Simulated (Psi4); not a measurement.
# TPSS/def2-TZVP (sweep point 8) run of CSe (SMILES [C][Se])

What is the vertical singlet–triplet gap of CSe at TPSS/def2-TZVP (sweep point 8)? The job is set up through a Python script.

The results are computed with Psi4 1.11.

### Step 1. The structure to begin with

CSe has 2 atoms, charge 0, and is taken as a singlet. As SMILES, `[C][Se]`. Geometry: relaxed at PBE0-D4/def2-TZVP.

Bond lengths: C1–Se2 1.671 Å.

### Step 2. A single-point energy at TPSS/def2-TZVP (sweep point 8)

Input file cse.py:

```python
import psi4

psi4.set_memory(1600000000)
psi4.set_num_threads(1)
psi4.set_output_file('output.dat', False)

geom = psi4.geometry("""
0 1
C      0.000000     0.000000    -0.008520
Se     0.000000     0.000000     1.662780
symmetry c1
""")

psi4.set_options({
    'basis': 'def2-TZVP',
    'puream': True,
    'scf_type': 'pk',
    'dft_radial_points': 99,
    'dft_spherical_points': 590,
})

e = psi4.energy("tpss")
print('E =', round(e, 9))
```

The run is started by

```bash
$ python cse.py
```

output.dat:

```text
[...]
  Running in c1 symmetry.
[...]
  Nuclear repulsion =   64.591725588870943
[...]
  Multiplicity = 1
[...]
  Nalpha       = 20
  Nbeta        = 20
[...]
    Number of basis functions: 79
[...]
   @RKS iter   1: -2438.80633787780016   -1.82647e+00   2.69183e-02 ADIIS/DIIS
[...]
   @RKS iter   9: -2439.51172138133279   -4.71259e-08   3.39673e-07 DIIS
[...]
    Orbital Energies [Eh]
    ---------------------
    Doubly Occupied:
       1A   -452.839755     2A    -57.584543     3A    -51.653922
       4A    -51.653922     5A    -51.652805     6A    -10.085411
       7A     -7.651089     8A     -5.607837     9A     -5.607837
      10A     -5.605688    11A     -2.013348    12A     -2.013073
      13A     -2.013073    14A     -2.011835    15A     -2.011835
      16A     -0.740370    17A     -0.477881    18A     -0.304040
      19A     -0.304040    20A     -0.266786
[...]
  @RKS Final Energy: -2439.51172138133279
   => Energetics <=
    Nuclear Repulsion Energy =             64.5917255888709434
    One-Electron Energy =               -3521.4250372665942450
    Two-Electron Energy =                1109.6799913408860903
    DFT Exchange-Correlation Energy =     -92.3584010444954799
    Empirical Dispersion Energy =           0.0000000000000000
    VV10 Nonlocal Energy =                  0.0000000000000000
    Total Energy =                      -2439.5117213813327908
[...]
 Multipole Moments:
 ------------------------------------------------------------------------------------
     Multipole            Electronic (a.u.)      Nuclear  (a.u.)        Total (a.u.)
 ------------------------------------------------------------------------------------
 L = 1.  Multiply by 2.5417464519 to convert [e a0] to [Debye]
 Dipole X            :         -0.0000000            0.0000000           -0.0000000
 Dipole Y            :         -0.0000000            0.0000000           -0.0000000
 Dipole Z            :          3.2775938           -2.4567471            0.8208466
 Magnitude           :                                                    0.8208466
[...]
```

Standard output:

```text
E = -2439.511721381
```

It took 11 s on 1 thread of Intel Xeon at 2.70GHz, shared host; peak memory 0.87 GiB.

### Step 3. The triplet, same level

Input file job.py:

```python
import psi4

psi4.set_memory('1600 MB')
psi4.set_num_threads(1)
psi4.set_output_file('psi4.out', False)

geom = psi4.geometry("""
0 3
C      0.000000     0.000000    -0.008520
Se     0.000000     0.000000     1.662780
symmetry c1
""")

psi4.set_options({
    'basis': 'def2-TZVP',
    'reference': 'uks',
    'puream': True,
    'scf_type': 'pk',
    'dft_radial_points': 99,
    'dft_spherical_points': 590,
    'maxiter': 100,
})

energy_value, wavefunction = psi4.energy("tpss", return_wfn=True)
print(f'total energy {energy_value:.8f} hartree = {energy_value * 27.211386:.5f} eV')
```

The run is started by

```bash
$ python job.py
```

psi4.out:

```text
[...]
  Running in c1 symmetry.
[...]
  Nuclear repulsion =   64.591725588870943
[...]
  Multiplicity = 3
[...]
  Nalpha       = 21
  Nbeta        = 19
[...]
    Number of basis functions: 79
[...]
   @UKS iter   1: -2438.68812082125532   -1.70825e+00   2.70519e-02 DIIS/ADIIS
[...]
   @UKS iter  11: -2439.40779459773330   -1.13214e-08   4.40384e-07 DIIS
[...]
   @S^2 Observed:                2.030652252E+00
[...]
    Orbital Energies [Eh]
    ---------------------
    Alpha Occupied:
       1A   -452.835276     2A    -57.578272     3A    -51.648993
       4A    -51.648068     5A    -51.645865     6A    -10.100235
       7A     -7.644959     8A     -5.605977     9A     -5.602253
      10A     -5.594797    11A     -2.012958    12A     -2.010724
      13A     -2.005348    14A     -2.002161    15A     -2.001217
      16A     -0.743942    17A     -0.504225    18A     -0.335040
      19A     -0.312253    20A     -0.307752    21A     -0.157207
    Alpha Virtual:
      22A     -0.144068    23A      0.037278    24A      0.096277
      25A      0.167103    26A      0.182362    27A      0.183843
[...]
  @UKS Final Energy: -2439.40779459773330
   => Energetics <=
    Nuclear Repulsion Energy =             64.5917255888709434
    One-Electron Energy =               -3521.4784488348445848
    Two-Electron Energy =                1109.8772785742858105
    DFT Exchange-Correlation Energy =     -92.3983499260451850
    Empirical Dispersion Energy =           0.0000000000000000
    VV10 Nonlocal Energy =                  0.0000000000000000
    Total Energy =                      -2439.4077945977333002
[...]
 Multipole Moments:
 ------------------------------------------------------------------------------------
     Multipole            Electronic (a.u.)      Nuclear  (a.u.)        Total (a.u.)
 ------------------------------------------------------------------------------------
 L = 1.  Multiply by 2.5417464519 to convert [e a0] to [Debye]
 Dipole X            :          0.0000000            0.0000000            0.0000000
 Dipole Y            :          0.0000000            0.0000000            0.0000000
 Dipole Z            :          2.6179601           -2.4567471            0.1612129
 Magnitude           :                                                    0.1612129
[...]
```

On the terminal:

```text
total energy -2439.40779460 hartree = -66379.66711 eV
```

It took 17 s on 1 thread of Intel Xeon at 2.70GHz, shared host; peak memory 0.87 GiB.

### Step 4. What came out

Level: TPSS/def2-TZVP (sweep point 8).

| quantity | value |
| --- | --- |
| singlet: total energy | -2439.51172 Eh |
| singlet: dipole moment | 2.09 D |
| singlet: HOMO energy | -7.26 eV |
| singlet: LUMO energy | -3.37 eV |
| singlet: HOMO–LUMO gap | 3.89 eV |
| triplet: total energy | -2439.40779 Eh |
| triplet: dipole moment | 0.41 D |
| triplet: HOMO energy (highest over α and β) | -4.28 eV |
| triplet: ⟨S²⟩ | 2.031 |
| vertical energy of the triplet above the singlet | 2.828 eV |

What this shows: At this shape the triplet lies 2.83 eV (65 kcal/mol) above the singlet.
